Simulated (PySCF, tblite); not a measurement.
# C₁₄H₃₆O₂Si₁₂: electronic excitations, NMR shifts, part 2 of 2

tblite 0.8.0 and PySCF 2.14.0. Atoms count from 0. Earlier steps stand in the parts before.

## 4. NMR shifts: GIAO KT3/pcSseg-1

Job settings and geometry (Å):

```
{"job": {"kind": "nmr", "xc": "KT3", "basis": "pcSseg-1", "pop": false}, "charge": 0, "multiplicity": 1}
C     -4.482330    -2.168006     0.000609
C     -4.481678     2.169253    -0.002013
C     -2.237726     0.000324    -0.000256
C     -4.481357     0.001914    -2.169379
Si    -3.351918    -1.098899    -1.099757
Si    -5.595538     1.037126    -1.037399
C     -4.482622    -0.000162     2.167881
Si    -3.352027     1.099871     1.098809
Si    -5.596145    -1.035432     1.035482
C      4.482968    -2.168453    -0.000001
C      0.000363    -2.165832     0.000533
C      4.482012     2.169571     0.001667
C      4.482394    -0.000865    -2.167969
Si     5.596242    -1.036021    -1.035411
Si     3.352143     1.099812    -1.098846
C      0.000046     2.166134     0.000427
C      2.238596    -0.000073     0.000862
C      0.000528    -0.000069    -2.165391
Si     1.122039    -1.096974    -1.096441
Si    -1.120987     1.097386    -1.097159
C      4.482394     0.001611     2.169140
Si     5.596068     1.037188     1.036980
Si     3.352925    -1.099184     1.099972
C     -0.000195    -0.000196     2.166780
Si     1.121527     1.097144     1.097925
Si    -1.121821    -1.097337     1.097577
O     -6.325094     0.000530    -0.001534
O      6.325373     0.000319     0.001107
H     -5.094679    -2.810952    -0.627310
H     -3.894428    -2.822446     0.636943
H     -3.893388     2.822875    -0.638877
H     -5.094977     2.812503     0.624708
H     -3.892747     0.638189    -2.823303
H     -5.093478    -0.626066    -2.812503
H     -2.580261    -1.998506    -1.999109
H     -6.749519     1.675003    -1.675779
H     -3.894022    -0.637042     2.821214
H     -5.095777     0.627401     2.810506
H     -2.580228     1.998534     1.998530
H     -6.751250    -1.672672     1.672295
H      3.894287    -2.822080    -0.636296
H      5.095795    -2.811686     0.627107
H     -0.605883    -2.815140    -0.624419
H      0.607305    -2.814790     0.625204
H      5.095362     2.812125    -0.625928
H      3.893049     2.822803     0.638550
H      5.095506     0.626698    -2.810689
H      3.893661    -0.637295    -2.821716
H      6.751194    -1.673023    -1.672791
H      2.580387     1.999643    -1.998026
H      0.607118     2.814731    -0.624561
H     -0.606882     2.815029     0.625268
H      0.607089     0.624641    -2.814486
H     -0.606160    -0.624324    -2.814869
H      1.911103    -1.990277    -1.987911
H     -1.909241     1.989691    -1.990198
H      5.094837    -0.624849     2.813278
H      3.895261     0.638312     2.823710
H      6.750658     1.674575     1.675302
H      2.580924    -1.998027     1.998568
H      0.606850    -0.625097     2.815668
H     -0.607478     0.625370     2.814746
H      1.910728     1.990205     1.990252
H     -1.911454    -1.989025     1.990814
```

With the program's defaults for keys left out, this is: GIAO KT3/pcSseg-1 NMR shielding, non-relativistic, gas phase.

Standard output:

```text
start: PBE on a coarse grid of 54520 points
cycle   1  E = -4175.9811997106  dE =  3.446e+00  |g| = 2.024e+00  |ddm| = 8.423e+00
cycle   2  E = -4173.6853358532  dE =  2.296e+00  |g| = 3.694e+00  |ddm| = 7.203e+00
cycle   3  E = -4176.7842439679  dE = -3.099e+00  |g| = 7.279e-01  |ddm| = 6.199e+00
cycle   4  E = -4176.8930312171  dE = -1.088e-01  |g| = 1.614e-01  |ddm| = 9.544e-01
cycle   5  E = -4176.8976571990  dE = -4.626e-03  |g| = 7.766e-02  |ddm| = 2.592e-01
cycle   6  E = -4176.8993158636  dE = -1.659e-03  |g| = 1.373e-02  |ddm| = 1.374e-01
cycle   7  E = -4176.8993676526  dE = -5.179e-05  |g| = 3.857e-03  |ddm| = 2.465e-02
final grid: 447541 points
cycle   8  E = -4218.6402473720  dE = -1.006e-01  |g| = 4.529e-01  |ddm| = 1.286e+00
cycle   9  E = -4218.6259426155  dE =  1.430e-02  |g| = 4.203e-01  |ddm| = 7.354e-01
cycle  10  E = -4218.6428210224  dE = -1.688e-02  |g| = 2.532e-01  |ddm| = 6.782e-01
cycle  11  E = -4218.6546915160  dE = -1.187e-02  |g| = 1.169e-02  |ddm| = 2.554e-01
cycle  12  E = -4218.6547311732  dE = -3.966e-05  |g| = 4.494e-03  |ddm| = 2.699e-02
cycle  13  E = -4218.6547334918  dE = -2.319e-06  |g| = 1.756e-03  |ddm| = 9.930e-03
cycle  14  E = -4218.6547369976  dE = -3.506e-06  |g| = 4.877e-04  |ddm| = 2.899e-03
cycle  15  E = -4218.6547345956  dE =  2.402e-06  |g| = 1.684e-04  |ddm| = 8.862e-04
cycle  16  E = -4218.6547356598  dE = -1.064e-06  |g| = 4.255e-05  |ddm| = 2.969e-04
converged SCF energy = -4218.6547356598

GIAO shielding tensors (ppm)
atom      isotropic    diamagn.    paramagn.     s11        s22        s33       span
  0 C      181.219     262.607     -81.388    174.579    181.064    188.014     13.435
  1 C      181.228     262.591     -81.362    174.561    181.098    188.026     13.466
  2 C      177.557     275.402     -97.845    170.070    170.901    191.700     21.630
  3 C      181.206     262.618     -81.412    174.552    181.066    188.000     13.448
  4 Si     385.663     890.128    -504.465    354.314    391.246    411.430     57.115
  5 Si     368.312     884.702    -516.390    340.382    372.240    392.314     51.931
  6 C      181.217     262.630     -81.413    174.526    181.096    188.029     13.504
  7 Si     385.713     890.121    -504.408    354.379    391.324    411.437     57.058
  8 Si     368.277     884.688    -516.411    340.313    372.259    392.261     51.948
  9 C      181.254     262.631     -81.377    174.572    181.115    188.075     13.503
 10 C      186.817     266.940     -80.122    184.240    185.858    190.353      6.114
 11 C      181.170     262.611     -81.441    174.482    181.045    187.983     13.501
 12 C      181.196     262.622     -81.426    174.532    181.050    188.006     13.473
 13 Si     368.282     884.683    -516.401    340.318    372.254    392.274     51.956
 14 Si     385.653     890.119    -504.466    354.345    391.211    411.405     57.060
 15 C      186.799     266.963     -80.164    184.207    185.861    190.330      6.123
 16 C      177.574     275.439     -97.865    170.091    170.946    191.686     21.595
 17 C      186.851     266.947     -80.096    184.286    185.865    190.403      6.117
 18 Si     385.685     892.650    -506.966    356.721    397.932    402.402     45.681
 19 Si     385.675     892.656    -506.981    356.715    397.850    402.459     45.744
 20 C      181.260     262.559     -81.298    174.641    181.102    188.038     13.396
 21 Si     368.268     884.688    -516.420    340.330    372.237    392.236     51.907
 22 Si     385.760     890.128    -504.368    354.357    391.435    411.489     57.132
 23 C      186.768     266.961     -80.193    184.148    185.874    190.283      6.135
 24 Si     385.605     892.646    -507.040    356.672    397.859    402.285     45.613
 25 Si     385.628     892.641    -507.012    356.730    397.839    402.316     45.586
 26 O      248.568     402.816    -154.248    176.166    275.408    294.129    117.963
 27 O      248.531     402.825    -154.294    176.073    275.393    294.127    118.055
 28 H       31.553      30.420       1.132     27.460     27.765     39.434     11.974
 29 H       31.465      37.980      -6.515     26.135     31.382     36.878     10.743
 30 H       31.466      37.981      -6.515     26.136     31.384     36.877     10.741
 31 H       31.552      30.416       1.136     27.457     27.764     39.435     11.978
 32 H       31.464      37.986      -6.523     26.134     31.383     36.875     10.741
 33 H       31.553      30.426       1.127     27.459     27.767     39.432     11.973
 34 H       26.125      36.812     -10.687     21.805     26.736     29.834      8.029
 35 H       26.174      25.453       0.722     22.108     23.170     33.244     11.137
 36 H       31.463      37.983      -6.521     26.132     31.385     36.871     10.739
 37 H       31.549      30.421       1.128     27.454     27.764     39.430     11.976
 38 H       26.127      36.814     -10.687     21.805     26.741     29.837      8.032
 39 H       26.174      25.445       0.729     22.106     23.172     33.246     11.140
 40 H       31.468      37.994      -6.527     26.135     31.389     36.881     10.746
 41 H       31.552      30.418       1.134     27.457     27.762     39.437     11.979
 42 H       31.411      39.644      -8.233     25.878     30.298     38.058     12.181
 43 H       31.410      39.644      -8.234     25.874     30.298     38.059     12.185
 44 H       31.546      30.419       1.128     27.452     27.763     39.424     11.971
 45 H       31.456      37.974      -6.518     26.127     31.379     36.862     10.735
 46 H       31.549      30.421       1.128     27.454     27.764     39.429     11.975
 47 H       31.461      37.977      -6.517     26.131     31.382     36.869     10.738
 48 H       26.174      25.444       0.730     22.106     23.171     33.245     11.139
 49 H       26.123      36.806     -10.683     21.803     26.736     29.831      8.028
 50 H       31.408      39.650      -8.242     25.874     30.296     38.053     12.179
 51 H       31.406      39.648      -8.242     25.872     30.295     38.052     12.179
 52 H       31.415      39.651      -8.236     25.880     30.302     38.065     12.185
 53 H       31.413      39.651      -8.238     25.874     30.300     38.064     12.189
 54 H       26.244      39.210     -12.966     21.944     25.971     30.816      8.872
 55 H       26.244      39.214     -12.970     21.946     25.970     30.818      8.872
 56 H       31.557      30.407       1.149     27.463     27.763     39.443     11.980
 57 H       31.473      37.991      -6.518     26.142     31.386     36.890     10.748
 58 H       26.171      25.444       0.727     22.105     23.168     33.241     11.135
 59 H       26.133      36.820     -10.687     21.809     26.744     29.845      8.036
 60 H       31.403      39.640      -8.238     25.870     30.292     38.046     12.176
 61 H       31.404      39.645      -8.241     25.873     30.294     38.045     12.173
 62 H       26.239      39.207     -12.968     21.940     25.967     30.809      8.869
 63 H       26.238      39.196     -12.958     21.939     25.966     30.810      8.871
```

It took 54 s on 4 threads of Arm Neoverse V1, shared host; peak memory 2.3 GiB.

The references, computed at this level on geometries of the same kind, shield at (ppm): $^{1}$H TMS 31.76, $^{13}$C TMS 184.7, $^{29}$Si TMS 361.7, $^{17}$O H2O 330.8. Their shielding less the atom's gives the shift. The references are single molecules in the gas phase, so shifts against H2O, NH3, PH3, H3PO4 or CFCl3 are not on the usual liquid scales and can be off by tens of ppm. Atoms listed in one row are averaged.

| atoms | environment | σ (ppm) | δ (ppm) |
| --- | --- | --- | --- |
| C2, C16 | carbon bonded to 4 Si | 177.6 | 7.2 |
| C0, C1, C3, C6, C9 and 3 more | carbon bonded to 2 Si, 2 H | 181.2 | 3.5 |
| C10, C15, C17, C23 | carbon bonded to 2 Si, 2 H | 186.8 | -2.1 |
| H34, H38, H49, H59 | hydrogen on a silicon bonded to 3 C | 26.13 | 5.63 |
| H35, H39, H48, H58 | hydrogen on a silicon bonded to 2 C, O | 26.17 | 5.59 |
| H54, H55, H62, H63 | hydrogen on a silicon bonded to 3 C | 26.24 | 5.52 |
| H42, H43, H50, H51, H52 and 3 more | hydrogen on a carbon bonded to 2 Si | 31.41 | 0.35 |
| H29, H30, H32, H36, H40 and 3 more | hydrogen on a carbon bonded to 2 Si | 31.46 | 0.30 |
| H28, H31, H33, H37, H41 and 3 more | hydrogen on a carbon bonded to 2 Si | 31.55 | 0.21 |
| Si5, Si8, Si13, Si21 | silicon bonded to 2 C, O, H | 368.3 | -6.6 |
| Si18, Si19, Si24, Si25 | silicon bonded to 3 C, H | 385.6 | -24.0 |
| Si4, Si7, Si14, Si22 | silicon bonded to 3 C, H | 385.7 | -24.0 |
| O26, O27 | oxygen bonded to 2 Si | 248.5 | 82.2 |

Ring of atoms C0, C2, Si4, C6, Si7, Si8: NICS(0) -1.2, NICS(1) -0.8, NICS(1)zz 1.9 ppm (means of both faces).

Ring of atoms C0, C3, Si4, Si5, Si8, O26: NICS(0) -1.2, NICS(1) -0.8, NICS(1)zz 0.6 ppm (means of both faces).

The two faces differ (NICS(1)zz 3.1 and -1.9 ppm).

Ring of atoms C2, C10, C17, Si18, Si19, Si25: NICS(0) -1.3, NICS(1) -0.9, NICS(1)zz 1.4 ppm (means of both faces).

## 5. Summary of results

What follows sums up all 2 parts.

| quantity | value |
| --- | --- |
| lowest singlet (B3LYP/6-31G*) | 6.19 eV (200 nm), f = 0.002 |
| brightest single state of those computed | state 5, 6.40 eV, f = 0.002 |
| lowest triplet | 6.09 eV |
| $^{13}$C shifts against TMS (KT3/pcSseg-1, means over atoms taken as alike) | 7.2, 3.5, -2.1 ppm |
| $^{1}$H shifts against TMS (KT3/pcSseg-1, means over atoms taken as alike) | 5.63, 5.59, 5.52, 0.35, 0.30, 0.21 ppm |
| $^{29}$Si shifts against TMS (KT3/pcSseg-1, means over atoms taken as alike) | -6.6, -24.0, -24.0 ppm |
| $^{17}$O shifts against H2O (KT3/pcSseg-1, means over atoms taken as alike) | 82.2 ppm |

What this shows: The lowest singlet, at 6.19 eV, is HOMO−1→LUMO 0.85, HOMO−4→LUMO 0.10 and is weak; of the 6 states computed, the strongest absorption comes from states 5 to 6 together at 6.40 eV (the last computed, so partners may be missing). The lowest triplet lies 0.10 eV below the lowest singlet. At KT3/pcSseg-1: The widest tensor belongs to O26, O27: span 118 ppm, with a paramagnetic part of -154 ppm.
